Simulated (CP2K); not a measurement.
**CH3FO3W (SMILES C[O][W](=[O])(=[O])[F]): GFN1-xTB**

What is the energy change on altering one bond length of CH3FO3W at GFN1-xTB? 

The calculation is run with CP2K 2026.2.

3 further runs of the same task are left out: 1 that didn't finish, 2 set aside as unsound or not needed.

### 1 The structure to begin with

CH3FO3W: 9 atoms, total charge 0, spin state singlet. SMILES: `C[O][W](=[O])(=[O])[F]`. The shape comes from GFN2-xTB, which is rough for such elements, and wasn't checked as a minimum. This is one conformer, not always the lowest.

Bond lengths: C1–O2 1.414 Å, O2–W3 1.822 Å, W3–O4 1.691 Å, W3–O5 1.691 Å, W3–F6 1.864 Å, C1–H7 1.097 Å, C1–H8 1.104 Å, C1–H9 1.098 Å. Some angles: C1–O2–W3 148.1°, O2–W3–O4 108.1°, O2–W3–O5 108.1°, O2–W3–F6 105.2°, O4–W3–O5 111.3°, O4–W3–F6 111.9°, O5–W3–F6 111.9°, O2–C1–H7 109.9°, O2–C1–H8 108.3°, O2–C1–H9 109.8°.

### 2 A single-point energy at GFN1-xTB

mol.inp reads:

```
&GLOBAL
  PROJECT mol
  RUN_TYPE ENERGY
  PRINT_LEVEL MEDIUM
&END GLOBAL
&FORCE_EVAL
  METHOD Quickstep
  &DFT
    CHARGE 0
    MULTIPLICITY 1
    &QS
      METHOD XTB
      EPS_DEFAULT 1.0E-10
      &XTB
        GFN_TYPE TBLITE
        &TBLITE
          METHOD GFN1
        &END TBLITE
        CHECK_ATOMIC_CHARGES F
      &END XTB
    &END QS
    &POISSON
      PERIODIC NONE
      POISSON_SOLVER ANALYTIC
    &END POISSON
    ! self-consistent field
    &SCF
      SCF_GUESS ATOMIC
      EPS_SCF 1.0E-06
      MAX_SCF 150
      ADDED_MOS 8
      &DIAGONALIZATION
        ALGORITHM STANDARD
      &END DIAGONALIZATION
      &MIXING
        METHOD DIRECT_P_MIXING
        ALPHA 0.4
      &END MIXING
      &SMEAR ON
        METHOD FERMI_DIRAC
        ELECTRONIC_TEMPERATURE [K] 300
      &END SMEAR
    &END SCF
    ! extra output
    &PRINT
      &MOMENTS
        PERIODIC F
        REFERENCE COM
        MAX_MOMENT 1
      &END MOMENTS
      &MO ON
        ENERGIES T
        OCCUPATION_NUMBERS T
        NDIGITS 6
        &EACH
          QS_SCF 0
        &END EACH
        ADD_LAST NUMERIC
      &END MO
      &HIRSHFELD OFF
      &END HIRSHFELD
    &END PRINT
  &END DFT
  &SUBSYS
    ! vacuum box
    &CELL
      ABC [angstrom] 12.7 14.8 13.5
      PERIODIC NONE
    &END CELL
    &COORD
      C      0.145220    -1.293330     0.912880
      O     -0.052830     0.046050     0.505570
      W     -0.141210     1.250370    -0.859230
      O     -1.368170     0.759940    -1.913980
      O      1.360430     1.276080    -1.635670
      F     -0.532550     2.880980    -0.045730
      H     -0.679430    -1.612010     1.562340
      H      0.176990    -1.928910     0.010270
      H      1.091550    -1.379170     1.463550
    &END COORD
    &TOPOLOGY
      &CENTER_COORDINATES
      &END CENTER_COORDINATES
    &END TOPOLOGY
  &END SUBSYS
&END FORCE_EVAL
```

Started as:

```bash
$ OMP_NUM_THREADS=1 cp2k.psmp -i mol.inp > mol.out 2>&1
```

Output, cut to the lines that bear on the results:

```text
CP2K| version string:                                       CP2K version 2026.2
[...]
 GLOBAL| Method name                                                        CP2K
[...]
 GLOBAL| Run type                                                         ENERGY
[...]
                             - Atoms:                                          9
[...]
                             - Spherical basis functions:                     35
[...]
 Number of electrons:                                                         38
[...]
  *** SCF run converged in    16 steps ***
[...]
  Fermi energy:                                                -0.22959372043795
[...]
 TB_DIPOLE| Moment [Debye]          0.05247616      -1.91168902       2.80502964
 TB_DIPOLE| Derivative [a.u.]       0.00000000       0.00000000       0.00000000
[...]
 ENERGY| Total FORCE_EVAL ( QS ) energy [hartree]            -25.535798946383856
[...]
```

It took 1.1 s on 1 thread of Intel Xeon 6975P-C (Granite Rapids), shared host; peak memory 0.19 GiB.

### 3 The distorted shape

job.inp reads:

```
&global
    project_name job
    run_type ENERGY
    print_level MEDIUM
&end global

&force_eval
    method Quickstep
    &dft
        ! Quickstep
        &qs
            method XTB
            eps_default 1.0E-10
            &xtb
                gfn_type TBLITE
                &tblite
                    method GFN1
                &end tblite
                check_atomic_charges F
            &end xtb
        &end qs
        &poisson
            periodic NONE
            poisson_solver ANALYTIC
        &end poisson
        ! SCF settings
        &scf
            scf_guess ATOMIC
            eps_scf 1.0E-06
            max_scf 150
            added_mos 8
            &diagonalization
                algorithm STANDARD
            &end diagonalization
            &mixing
                method DIRECT_P_MIXING
                alpha 0.4
            &end mixing
            &smear ON
                method FERMI_DIRAC
                electronic_temperature [K] 300
            &end smear
        &end scf
        ! extra output
        &print
            &moments
                periodic F
                reference COM
                max_moment 1
            &end moments
            &mo ON
                energies T
                occupation_numbers T
                ndigits 6
                &each
                    qs_scf 0
                &end each
                add_last NUMERIC
            &end mo
            &hirshfeld OFF
            &end hirshfeld
        &end print
    &end dft
    &subsys
        &cell
            abc 12.7 14.7 13.3
            periodic NONE
        &end cell
        &coord
            C      0.136382    -1.172902     0.776404
            O     -0.061668     0.166478     0.369094
            W     -0.141210     1.250370    -0.859230
            O     -1.368170     0.759940    -1.913980
            O      1.360430     1.276080    -1.635670
            F     -0.532550     2.880980    -0.045730
            H     -0.688268    -1.491582     1.425864
            H      0.168152    -1.808482    -0.126206
            H      1.082712    -1.258742     1.327074
        &end coord
        &topology
            &center_coordinates
            &end center_coordinates
        &end topology
    &end subsys
&end force_eval
```

Started as:

```bash
$ OMP_NUM_THREADS=1 cp2k.psmp job.inp > job.out
```

Output, cut to the lines that bear on the results:

```text
CP2K| version string:                                       CP2K version 2026.2
[...]
 GLOBAL| Method name                                                        CP2K
[...]
 GLOBAL| Run type                                                         ENERGY
[...]
                             - Atoms:                                          9
[...]
                             - Spherical basis functions:                     35
[...]
 Number of electrons:                                                         38
[...]
  *** SCF run converged in    15 steps ***
[...]
  Fermi energy:                                                -0.20164147348577
[...]
 TB_DIPOLE| Moment [Debye]          0.10198104      -2.51368649       3.43768543
 TB_DIPOLE| Derivative [a.u.]       0.00000000       0.00000000       0.00000000
[...]
 ENERGY| Total FORCE_EVAL ( QS ) energy [hartree]            -25.514906796594833
[...]
```

It took 0.99 s on 1 thread of Intel Xeon 6975P-C (Granite Rapids), shared host; peak memory 0.19 GiB.

### 4 What came out

At GFN1-xTB:

| quantity | value |
| --- | --- |
| first shape: total energy | -25.53580 Eh |
| first shape: dipole moment (from atomic charges alone) | 3.39 D |
| first shape: HOMO energy | -11.38 eV |
| first shape: LUMO energy | -5.37 eV |
| first shape: HOMO–LUMO gap | 6.01 eV |
| distorted shape: total energy | -25.51491 Eh |
| distorted shape: dipole moment (from atomic charges alone) | 4.26 D |
| distorted shape: HOMO energy | -11.05 eV |
| distorted shape: LUMO energy | -4.61 eV |
| distorted shape: HOMO–LUMO gap | 6.44 eV |
| energy change with the O2–W3 bond shortened from 1.822 to 1.640 Å | 0.569 eV |

With the O2–W3 bond shortened from 1.822 to 1.640 Å the energy rises by 0.57 eV (54.9 kJ/mol). The first shape isn't relaxed at this level, so the change isn't measured from a minimum. The dipole (first shape) comes from point charges on the atoms alone, without atomic dipoles, so it is partial. The dipole (distorted shape) comes from point charges on the atoms alone, without atomic dipoles, so it is partial.
